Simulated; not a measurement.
# Si started on a Cs site and Si started on a Cs site in perovskite CsCaF3, 40 atoms, charge 0

How does the host give way around this defect, and what happens to the levels at the gap? The levels of theory are PBEsol and r²SCAN.

Method: density functional theory, PAW datasets, plane waves.

1 further run of the same task is left out (for a known fault of the program).

## 1. The starting cell

40 atoms (2 Si, 6 Cs, 8 Ca, 24 F); a = 8.989 Å, b = 8.989 Å, c = 8.989 Å, α = 90.00°, β = 90.00°, γ = 90.00°. All atoms were shaken off their sites by about 0.02 Å along each axis. Defect site 1: (0.500, 0.500, 0.500). Defect site 2: (0.000, 0.000, 0.000).

The runs, in order: (2) PBEsol relaxation at the single k point (¼, ¼, ¼), on 8 threads of AMD EPYC 7R13; (3) r²SCAN single point at the single k point (¼, ¼, ¼), on 8 threads of AMD EPYC 7R13.

## 2. PBEsol relaxation in the fixed cell

The input, in.yaml:

```yaml
crystal:
  lattice:
    - [8.988828, 0.000000, 0.000000]
    - [0.000000, 8.988828, 0.000000]
    - [0.000000, 0.000000, 8.988828]
  atoms:
    - { symbol: Si, position: [0.004870, 0.000274, 0.001154] }
    - { symbol: Si, position: [0.501042, 0.500783, 0.497979] }
    - { symbol: Cs, position: [0.996936, 0.002010, 0.501971] }
    - { symbol: Cs, position: [0.998658, 0.495916, 0.003868] }
    - { symbol: Cs, position: [0.000679, 0.496739, 0.502113] }
    - { symbol: Cs, position: [0.500742, 0.998444, 0.998896] }
    - { symbol: Cs, position: [0.497227, 0.997037, 0.498801] }
    - { symbol: Cs, position: [0.499014, 0.500135, 0.001255] }
    - { symbol: Ca, position: [0.248576, 0.247015, 0.248286] }
    - { symbol: Ca, position: [0.252300, 0.252303, 0.750465] }
    - { symbol: Ca, position: [0.248104, 0.751892, 0.251094] }
    - { symbol: Ca, position: [0.246161, 0.753987, 0.749201] }
    - { symbol: Ca, position: [0.751951, 0.246569, 0.245858] }
    - { symbol: Ca, position: [0.748788, 0.246472, 0.747879] }
    - { symbol: Ca, position: [0.750267, 0.752260, 0.250549] }
    - { symbol: Ca, position: [0.751595, 0.749433, 0.751025] }
    - { symbol: F, position: [0.252486, 0.249584, 0.999568] }
    - { symbol: F, position: [0.254856, 0.250164, 0.502173] }
    - { symbol: F, position: [0.253879, 0.747739, 0.000488] }
    - { symbol: F, position: [0.249206, 0.747724, 0.501721] }
    - { symbol: F, position: [0.745950, 0.248748, 0.000520] }
    - { symbol: F, position: [0.752874, 0.249547, 0.498027] }
    - { symbol: F, position: [0.750840, 0.750659, 0.998208] }
    - { symbol: F, position: [0.751521, 0.751057, 0.502032] }
    - { symbol: F, position: [0.000060, 0.246851, 0.249778] }
    - { symbol: F, position: [0.996546, 0.248993, 0.750719] }
    - { symbol: F, position: [0.998148, 0.748574, 0.249315] }
    - { symbol: F, position: [0.998924, 0.749308, 0.746849] }
    - { symbol: F, position: [0.502628, 0.250157, 0.252334] }
    - { symbol: F, position: [0.498694, 0.249580, 0.751579] }
    - { symbol: F, position: [0.498928, 0.750104, 0.248120] }
    - { symbol: F, position: [0.501842, 0.747042, 0.750734] }
    - { symbol: F, position: [0.251118, 0.998561, 0.252480] }
    - { symbol: F, position: [0.247442, 0.000266, 0.750096] }
    - { symbol: F, position: [0.248920, 0.499295, 0.247572] }
    - { symbol: F, position: [0.246759, 0.499821, 0.748079] }
    - { symbol: F, position: [0.744919, 0.001711, 0.245730] }
    - { symbol: F, position: [0.750188, 0.999293, 0.749419] }
    - { symbol: F, position: [0.746222, 0.501966, 0.253002] }
    - { symbol: F, position: [0.748787, 0.495117, 0.747829] }
  symmetry: { detect: false }
kpoints:
  mp_grid: { grid: [1, 1, 1], shift: [0.25, 0.25, 0.25] }
hamiltonian:
  xc: pbesol
scf:
  occupations: { method: fermi_dirac, width: 0.01 }
relax:
  f_tol: 0.03
  max_steps: 80
  escape_saddle: false
  adjacent_minimum: "off"
output:
  forces: true
  eigenvalues: true
  populations: true
  write_density: true
  write_potential: true
  elf: true
  volumetric_format: npy
```

Command:

```bash
$ dft run in.yaml --threads 8 --pin off --max-ram 13300MiB --runs-dir r --events-out ev --progress --plain
```

Output:

```text
Pseudopotentials: kind: paw
Functional definition: PBEsol
  exchange = pbesol_x
  correlation = pbesol_c
Crystal: 40 atoms, lattice volume = 726.289 Å³
Basis set: ecut = 420 eV, 14147 PW (Γ), exchange–correlation on 128×128×128 points (8 copies of the dense FFT grid, shifted against one another)
Bands: 195, of which v1, the nominal top of the filled ones, is band 155 counted from 1 (154 counted from 0)
Symmetry: 1 space group operations
k-points: 1
Non-local potential: Si, projectors of the file, l = 0: 2, l = 1: 2, l = 2: 2
Non-local potential: Cs, projectors of the file, l = 0: 3, l = 1: 2, l = 2: 2, l = 3: 2
Non-local potential: Ca, projectors of the file, l = 0: 3, l = 1: 2, l = 2: 2
Non-local potential: F, projectors of the file, l = 0: 2, l = 1: 2, l = 2: 1
PAW form: soft (Blöchl's): semilocal exchange-correlation on the pseudo side does not see the compensation charge
PAW frozen core: Si, regenerated for the run's functional, and the local potential with it (the file was generated under x = pbe(κ = 0.804, μ = 0.2195149727645171), c = pbe(β = 0.06672455060314922))
PAW frozen core: Cs, regenerated for the run's functional, and the local potential with it (the file was generated under x = pbe(κ = 0.804, μ = 0.2195149727645171), c = pbe(β = 0.06672455060314922))
PAW frozen core: Ca, regenerated for the run's functional, and the local potential with it (the file was generated under x = pbe(κ = 0.804, μ = 0.2195149727645171), c = pbe(β = 0.06672455060314922))
PAW frozen core: F, regenerated for the run's functional, and the local potential with it (the file was generated under x = pbe(κ = 0.804, μ = 0.2195149727645171), c = pbe(β = 0.06672455060314922))
PAW one-centre angular grid: Si, 110 points (default); XC on 64 Gauss nodes
PAW one-centre angular grid: Cs, 194 points (default); XC on 64 Gauss nodes
PAW one-centre angular grid: Ca, 110 points (default); XC on 64 Gauss nodes
PAW one-centre angular grid: F, 110 points (default); XC on 64 Gauss nodes
Initial density: superposition of atomic densities (neutral atoms: chi_scale 0, normalization atom), corrected by the library's trained network
Initial wavefunctions: pseudopotential atomic-orbital guess
Functional: x = pbesol(κ = 0.804, μ = 0.12345679012345678), c = pbesol(β = 0.046)
SCF iter   1: F=—  HF=-68375.565702 eV  |F-HF|=—  |Δ(HF+E_count)|=         —  Δρ=1.39e-2  dr2=2.30e0  ethr=1.77e-3  ⟨swp⟩=11.0  Hψ=1074  notcnv=0
preconditioner: auto → LDOS  [metal: Δε(μ)=0.017 eV  Ē_g=15.880 eV  σ=0.010 eV  W_gap=0.40  n_scr=170 (ndim 8)  ℏωp=23.6 eV  f_vac=0.019  D(μ)=97.70/eV (n_scr^D=1418)  β→1.0]
SCF iter   2: F=—  HF=-68375.449263 eV  |F-HF|=—  |Δ(HF+E_count)|=   1.16e-1  Δρ=1.57e-2  dr2=4.10e0  ethr=7.43e-4  ⟨swp⟩=2.0  Hψ=312  notcnv=0  defer=28
SCF iter   3: F=—  HF=-68375.495094 eV  |F-HF|=—  |Δ(HF+E_count)|=   4.58e-2  Δρ=1.38e-2  dr2=6.75e0  ethr=7.43e-4  ⟨swp⟩=2.0  Hψ=176  notcnv=0  defer=28
SCF iter   4: F=—  HF=-68375.402304 eV  |F-HF|=—  |Δ(HF+E_count)|=   9.28e-2  Δρ=1.05e-2  dr2=4.98e0  ethr=7.43e-4  ⟨swp⟩=2.0  Hψ=170  notcnv=0  defer=28
SCF iter   5: F=—  HF=-68375.358376 eV  |F-HF|=—  |Δ(HF+E_count)|=   4.39e-2  Δρ=5.30e-3  dr2=5.02e-1  ethr=7.43e-4  ⟨swp⟩=1.0  Hψ=167  notcnv=0  defer=28
SCF iter   6: F=—  HF=-68375.393303 eV  |F-HF|=—  |Δ(HF+E_count)|=   3.49e-2  Δρ=1.15e-2  dr2=4.38e0  ethr=1.62e-4  ⟨swp⟩=1.0  Hψ=167  notcnv=0  defer=28  recentre
SCF iter   7: F=—  HF=-68375.356778 eV  |F-HF|=—  |Δ(HF+E_count)|=   3.65e-2  Δρ=3.73e-3  dr2=1.20e-1  ethr=1.62e-4  ⟨swp⟩=1.0  Hψ=225  notcnv=0  defer=28
SCF iter   8: F=—  HF=-68375.356596 eV  |F-HF|=—  |Δ(HF+E_count)|=   1.82e-4  Δρ=2.07e-3  dr2=1.45e-1  ethr=3.87e-5  ⟨swp⟩=2.0  Hψ=168  notcnv=0  defer=28
SCF iter   9: F=—  HF=-68375.376588 eV  |F-HF|=—  |Δ(HF+E_count)|=   2.00e-2  Δρ=9.07e-3  dr2=2.99e0  ethr=3.87e-5  ⟨swp⟩=1.0  Hψ=167  notcnv=0  defer=28  recentre
SCF iter  10: F=—  HF=-68375.362260 eV  |F-HF|=—  |Δ(HF+E_count)|=   1.43e-2  Δρ=4.17e-3  dr2=6.96e-1  ethr=3.87e-5  ⟨swp⟩=1.0  Hψ=167  notcnv=0  defer=28
SCF iter  11: F=—  HF=-68375.358914 eV  |F-HF|=—  |Δ(HF+E_count)|=   3.35e-3  Δρ=6.87e-4  dr2=3.75e-3  ethr=3.87e-5  ⟨swp⟩=1.0  Hψ=167  notcnv=0  defer=28
SCF iter  12: F=—  HF=-68375.356074 eV  |F-HF|=—  |Δ(HF+E_count)|=   2.84e-3  Δρ=1.38e-3  dr2=7.01e-2  ethr=1.21e-6  ⟨swp⟩=2.0  Hψ=168  notcnv=0  defer=28
SCF iter  13: F=—  HF=-68375.356329 eV  |F-HF|=—  |Δ(HF+E_count)|=   2.55e-4  Δρ=9.26e-4  dr2=1.04e-2  ethr=1.21e-6  ⟨swp⟩=1.0  Hψ=167  notcnv=0  defer=28
SCF iter  14: F=—  HF=-68375.356060 eV  |F-HF|=—  |Δ(HF+E_count)|=   2.70e-4  Δρ=3.53e-4  dr2=3.07e-3  ethr=1.21e-6  ⟨swp⟩=1.0  Hψ=195  notcnv=0  defer=28
SCF iter  15: F=—  HF=-68375.356087 eV  |F-HF|=—  |Δ(HF+E_count)|=   2.73e-5  Δρ=2.64e-4  dr2=1.56e-3  ethr=9.90e-7  ⟨swp⟩=1.0  Hψ=167  notcnv=0  defer=28
SCF iter  16: F=—  HF=-68375.356091 eV  |F-HF|=—  |Δ(HF+E_count)|=   4.29e-6  Δρ=1.67e-4  dr2=3.08e-4  ethr=5.03e-7  ⟨swp⟩=1.0  Hψ=167  notcnv=0  defer=28
SCF iter  17: F=—  HF=-68375.356087 eV  |F-HF|=—  |Δ(HF+E_count)|=   4.22e-6  Δρ=1.41e-4  dr2=2.42e-4  ethr=9.95e-8  ⟨swp⟩=1.0  Hψ=167  notcnv=0  defer=28
SCF iter  18: F=—  HF=-68375.356091 eV  |F-HF|=—  |Δ(HF+E_count)|=   4.31e-6  Δρ=1.18e-4  dr2=2.93e-4  ethr=7.82e-8  ⟨swp⟩=1.0  Hψ=167  notcnv=0  defer=28
SCF iter  19: F=—  HF=-68375.356082 eV  |F-HF|=—  |Δ(HF+E_count)|=   9.54e-6  Δρ=8.99e-5  dr2=1.65e-4  ethr=7.82e-8  ⟨swp⟩=1.0  Hψ=167  notcnv=0  defer=28
SCF iter  20: F=—  HF=-68375.356084 eV  |F-HF|=—  |Δ(HF+E_count)|=   2.12e-6  Δρ=8.87e-5  dr2=1.69e-4  ethr=5.32e-8  ⟨swp⟩=1.0  Hψ=167  notcnv=0  defer=28
[... from here the SCF cycle lines were not kept, up to the last twenty ...]
relax step   1: F+E_penalty+E_count = -68375.35603696 eV  Δ(F+E_penalty+E_count) = +0.000e0 eV  max|allowed force component| = 3.318e-1 eV/Å  Δτ_max = 0.0000 Å  (30 SCF iters, dr2 threshold 2.25e-5 eV, accepted)
[... from here on, the SCF cycles and remarks between the steps are left out ...]
relax step   2: F+E_penalty+E_count = -68375.44818662 eV  Δ(F+E_penalty+E_count) = -9.215e-2 eV  max|allowed force component| = 1.757e-1 eV/Å  Δτ_max = 0.0871 Å  (32 SCF iters, dr2 threshold 6.88e-6 eV, accepted)
relax step   3: F+E_penalty+E_count = -68375.50925836 eV  Δ(F+E_penalty+E_count) = -6.107e-2 eV  max|allowed force component| = 1.739e-1 eV/Å  Δτ_max = 0.0791 Å  (32 SCF iters, dr2 threshold 1.93e-6 eV, accepted)
relax step   4: F+E_penalty+E_count = -68375.69431090 eV  Δ(F+E_penalty+E_count) = -1.851e-1 eV  max|allowed force component| = 4.937e-1 eV/Å  Δτ_max = 0.1951 Å  (44 SCF iters, dr2 threshold 8.48e-6 eV, accepted)
relax step   5: F+E_penalty+E_count = -68375.99706565 eV  Δ(F+E_penalty+E_count) = -3.028e-1 eV  max|allowed force component| = 8.853e-1 eV/Å  Δτ_max = 0.1947 Å  (28 SCF iters, dr2 threshold 1.00e-4 eV, accepted)
relax step   6: F+E_penalty+E_count = -68376.52567121 eV  Δ(F+E_penalty+E_count) = -5.286e-1 eV  max|allowed force component| = 1.218e0 eV/Å  Δτ_max = 0.1971 Å  (19 SCF iters, dr2 threshold 1.00e-4 eV, accepted)
relax step   7: F+E_penalty+E_count = -68377.33401717 eV  Δ(F+E_penalty+E_count) = -8.083e-1 eV  max|allowed force component| = 1.242e0 eV/Å  Δτ_max = 0.1965 Å  (27 SCF iters, dr2 threshold 1.00e-4 eV, accepted)
relax step   8: F+E_penalty+E_count = -68378.24099174 eV  Δ(F+E_penalty+E_count) = -9.070e-1 eV  max|allowed force component| = 7.764e-1 eV/Å  Δτ_max = 0.1952 Å  (21 SCF iters, dr2 threshold 1.00e-4 eV, accepted)
relax step   9: F+E_penalty+E_count = -68378.77069451 eV  Δ(F+E_penalty+E_count) = -5.297e-1 eV  max|allowed force component| = 1.059e0 eV/Å  Δτ_max = 0.1928 Å  (12 SCF iters, dr2 threshold 1.00e-4 eV, accepted)
relax step  10: F+E_penalty+E_count = -68378.94954759 eV  Δ(F+E_penalty+E_count) = -1.789e-1 eV  max|allowed force component| = 3.388e-1 eV/Å  Δτ_max = 0.1773 Å  (17 SCF iters, dr2 threshold 1.00e-4 eV, accepted)
relax step  11: F+E_penalty+E_count = -68378.99039438 eV  Δ(F+E_penalty+E_count) = -4.085e-2 eV  max|allowed force component| = 1.618e-1 eV/Å  Δτ_max = 0.1274 Å  (18 SCF iters, dr2 threshold 1.18e-5 eV, accepted)
relax step  12: F+E_penalty+E_count = -68378.95239144 eV  Δ(F+E_penalty+E_count) = +3.800e-2 eV  max|allowed force component| = 1.766e-1 eV/Å  Δτ_max = 0.2000 Å  (18 SCF iters, dr2 threshold 2.68e-6 eV, rejected (line search))
relax step  13: F+E_penalty+E_count = -68379.03111867 eV  Δ(F+E_penalty+E_count) = -4.072e-2 eV  max|allowed force component| = 7.488e-2 eV/Å  Δτ_max = 0.0636 Å  (30 SCF iters, accepted)
relax step  14: F+E_penalty+E_count = -68379.03498900 eV  Δ(F+E_penalty+E_count) = -3.870e-3 eV  max|allowed force component| = 3.507e-2 eV/Å  Δτ_max = 0.0317 Å  (21 SCF iters, dr2 threshold 1.20e-6 eV, accepted)
relax step  15: F+E_penalty+E_count = -68379.03375804 eV  Δ(F+E_penalty+E_count) = +1.231e-3 eV  max|allowed force component| = 4.779e-2 eV/Å  Δτ_max = 0.0308 Å  (20 SCF iters, rejected (line search))
relax step  16: F+E_penalty+E_count = -68379.03572653 eV  Δ(F+E_penalty+E_count) = -7.375e-4 eV  max|allowed force component| = 8.836e-3 eV/Å  Δτ_max = 0.0108 Å  (15 SCF iters, accepted)
SCF converged after 15 iterations
Free energy (F): -68379.035727 eV
Harris-Foulkes:  -68379.035727 eV  (|F-HF|=6.76e-8)
Internal energy: -68379.008340 eV  (E = F + TS)
E sigma→0 (E₀):  -68379.022033 eV
Entropy (-TS):   -0.027387 eV (-0.685 meV/atom)
Fermi energy:    7.485020 eV
--- Per-component energies (eV) ---
  E_band       = -2147.729168
  E_kinetic    = 8124.482942
  E_local      = -23772.221065  (includes V_loc(G=0)·N_el)
  E_nonlocal   = 2525.278233
  E_hartree    = 8936.512029
  E_xc         = -4135.903209
  E_vxc        = -4668.384732  (∫ρ·V_xc dr)
  E_paw        = -42237.848396  (= ΣΔE_a)
  E_vpaw       = -2229.954775  (= ΣTr[D̂ρ^β])
  E_aug_tail   = 0.048653  (compensation charges beyond the density's cutoff)
  E_ewald      = -17822.254587
  E_core_change = 2.897060  (= ΣΔE_core)
  E_smearing   = -0.027387  (= −TS)
  E_closure    = 0.000000  (closes the sum)
  Σ components = -68379.035727   (vs F -68379.035727, Δ=0.00e0)
--- Forces (eV/Å), atoms counted from 1 ---
  atom   1  Si     0.00376112    -0.00291551     0.00440021
  atom   2  Si    -0.00074471     0.00165284     0.00550254
[... 1 atom left out ...]
  atom   4  Cs     0.00015491     0.00044228    -0.00389634
[... 4 atoms left out ...]
  atom   9  Ca     0.00621452    -0.00531205     0.00417652
  atom  10  Ca    -0.00103718     0.00700671     0.00175288
  atom  11  Ca    -0.00131805     0.00784321     0.00283701
[... 1 atom left out ...]
  atom  13  Ca    -0.00024355    -0.00753203     0.00070362
  atom  14  Ca     0.00192524     0.00883956     0.00440886
[... 1 atom left out ...]
  atom  16  Ca     0.00007809    -0.00855699     0.00292144
  atom  17  F      0.00126983    -0.00303781     0.00299111
  atom  18  F     -0.00094103     0.00312703    -0.00136524
[... 6 atoms left out ...]
  atom  25  F     -0.00197009     0.00231185    -0.00296664
[... 3 atoms left out ...]
  atom  29  F     -0.00025543    -0.00233877    -0.00258560
  atom  30  F      0.00052528    -0.00486029    -0.00554201
[... 2 atoms left out ...]
  atom  33  F     -0.00206776    -0.00109767    -0.00069726
[... 1 atom left out ...]
  atom  35  F     -0.00129138     0.00123526    -0.00047215
[... 5 atoms left out ...]
  max |Σ_I F_I| component: 1.25e-4 eV/Å
--- Band table (eV) ---
  k-point 0: bands = [... 143 lower levels ..., "2.0467", "2.0648", "2.0888", "2.1517", "2.1603", "2.1813", "2.2060", "2.2276", "2.2628", "3.1527", "3.2050", "7.4824", "7.4876", "8.7666", "8.7898", "9.3929", "9.5216", "10.1346", "10.4101", "10.4634", "10.5430", "10.7065", "10.7489", "10.7859", ... 28 higher levels ...]
--- Relaxed structure (16 steps of the walk, 14 accepted, 0 SCFs on fresh bases) ---
  F+E_penalty+E_count = -68379.03572653 eV   max|allowed force component| = 8.836e-3 eV/Å
  atoms:
    - { symbol: Si, position: [0.034916492459170625, 0.03650606921426744, -0.07774427960178447] }
    - { symbol: Si, position: [0.5344726708689629, 0.4636141940561895, 0.4200984397765221] }
[... 1 atom left out ...]
    - { symbol: Cs, position: [1.0035961431645004, 0.5136756709190248, -0.0008576213951040167] }
[... 4 atoms left out ...]
    - { symbol: Ca, position: [0.2354740131378582, 0.24725434386109413, 0.24280742963829102] }
[... 7 atoms left out ...]
    - { symbol: F, position: [0.2909972313374244, 0.26584332138417466, 0.9981625623108672] }
    - { symbol: F, position: [0.2264168097312129, 0.2350469079729229, 0.5044889380782975] }
[... 6 atoms left out ...]
    - { symbol: F, position: [-0.00458241389689881, 0.28341789620539987, 0.24874115401204452] }
[... 3 atoms left out ...]
    - { symbol: F, position: [0.502610226158954, 0.29960998561562796, 0.3069133257484965] }
[... 3 atoms left out ...]
    - { symbol: F, position: [0.2743580660705072, 1.0036350856581067, 0.2588491405294658] }
[... 1 atom left out ...]
    - { symbol: F, position: [0.23807789159503964, 0.49743285848255814, 0.23592869678918674] }
[... 5 atoms left out; the next input holds them all, rounded ...]
--- Löwdin populations: 40 sites ---
  site symbol       q [e]
     0     Si      3.5997
     1     Si      3.5354
[... 1 atom left out ...]
     3     Cs      8.1203
[... 4 atoms left out ...]
     8     Ca      8.2730
[... 7 atoms left out ...]
    16      F      7.7590
    17      F      7.7654
[... 6 atoms left out ...]
    24      F      7.7608
[... 3 atoms left out ...]
    28      F      7.5362
[... 3 atoms left out ...]
    32      F      7.7686
[... 1 atom left out ...]
    34      F      7.7573
[... 5 atoms left out ...]
  spilling = 0.008395 (of n_electrons = 310.000000)
```

Run time: 3.4 min. Hardware: 8 threads of AMD EPYC 7R13, shared host; peak memory 1.3 GiB.

Recorded steps of the relaxation:

```tsv
accepted step	energy change (eV)	largest force component (eV/Å)	SCF cycles
1	0.000	0.332	30
2	-0.092	0.176	32
3	-0.153	0.174	32
4	-0.338	0.494	44
5	-0.641	0.885	28
6	-1.170	1.218	19
7	-1.978	1.242	27
8	-2.885	0.776	21
9	-3.415	1.059	12
10	-3.594	0.339	17
11	-3.634	0.162	18
12	-3.675	0.075	30
13	-3.679	0.035	21
14	-3.680	0.009	15
```

Largest shifts, less the median shift:

```tsv
atom	shift (Å)	dx	dy	dz
Si2	0.827	0.301	-0.333	-0.694
Si1	0.821	0.271	0.327	-0.703
F29	0.667	0.000	0.446	0.496
F26	0.661	0.053	-0.441	0.490
F34	0.654	-0.451	0.044	0.471
F39	0.633	-0.452	-0.071	0.438
F17	0.377	0.347	0.147	-0.007
F22	0.333	0.304	-0.135	0.004
```

Neighbours of the placed atom Si2, before and after:

```tsv
atom	before (Å)	after (Å)	own shift (Å)
F29	3.155	1.814	0.662
F39	3.115	1.823	0.630
F22	3.198	3.142	0.333
F35	3.194	3.151	0.144
F31	3.173	3.195	0.199
Ca13	3.930	3.277	0.127
F24	3.183	3.320	0.045
F18	3.158	3.530	0.290
```

Levels at the Fermi energy are partly filled, so no gap is read here.

Density in a lattice plane of the grid's cell (edges 8.99 and 8.99 Å, at 0.464 of the third edge), which holds Si.

Ten even steps from ' ' (0.01 e/Å³) to '@' (8.24 e/Å³):
```
....                ........                  ..
                        ..                      
                                                
          ----..                  ..====..      
        ..##%%::                  ..%%%%::      
          ::::                      ::::        
                                                
                                                
......                                        ..
  ....                                      ....
......                                        ..
                                                
                              ..::--..          
          ....                ..##@@--          
        ..**%%::                ::--..          
          --++..                                
                                                
                                                
....                  ......                  ..
  ....              ....  ....              ....
```
Columns run along the first of these edges and rows up along the second, over one cell in 24 and 20 even steps from the bottom left corner. Atoms in the plane (fractional): Si at (0.53, 0.42).

ELF in the same plane.

Ten even steps from ' ' (0.01) to '@' (0.98):
```
##%%@@##::      ::##@@%%**%%@@##..      ..**@@%%
@@%%##::          ==%%@@@@@@%%--    ....  ..**%%
**++..  ::++**==    --**##**--    ==****==  ..==
      --##%%%%##==      ..      ==##%%%%##==    
      ++%%####%%**::          ..++%%####%%**..  
      ::##%%%%##++..            --##%%%%##--    
**++..  ::++++==..      ..::      ::====::  ..++
@@@@##--            ..++%%%%##--          ::##%%
**%%@@##::        ..**@@@@@@@@@@++..    ..##@@%%
::++%%%%==        ++%%@@@@@@@@@@##..    --%%%%++
**##@@%%--      ..##@@%%##%%****--..    ..##@@%%
@@@@%%==          ++%%%%++==::======--..  --%%@@
++==..  ..--==::  ..**##++::--**##%%##==    ::++
      ..**##%%##--  ::====::--######%%**..      
      ==######%%++..    ..  ..**%%%%##++..      
      --##%%%%%%++..          ::++**==..        
==--..  --**##++..  ..--==--                ::==
%%%%##::  ....    ::##%%%%%%##--        ..++%%%%
##%%@@##::      ..**@@%%%%%%@@##..      ::##@@%%
--**%%%%==      ::%%%%**--**@@%%::      --%%@@##
```
Columns run along the first of these edges and rows up along the second, over one cell in 24 and 20 even steps from the bottom left corner. Atoms in the plane (fractional): Si at (0.53, 0.42).

Both are smooth fields of the valence electrons: close to the nuclei they are not physical.

Outside the cores ELF peaks at 0.99 beside Si, off the lines to its neighbours, 1.0 Å from Si; 0.83 in the shell around F, 0.6 Å from F.

(Continued in part 2 of 2.)
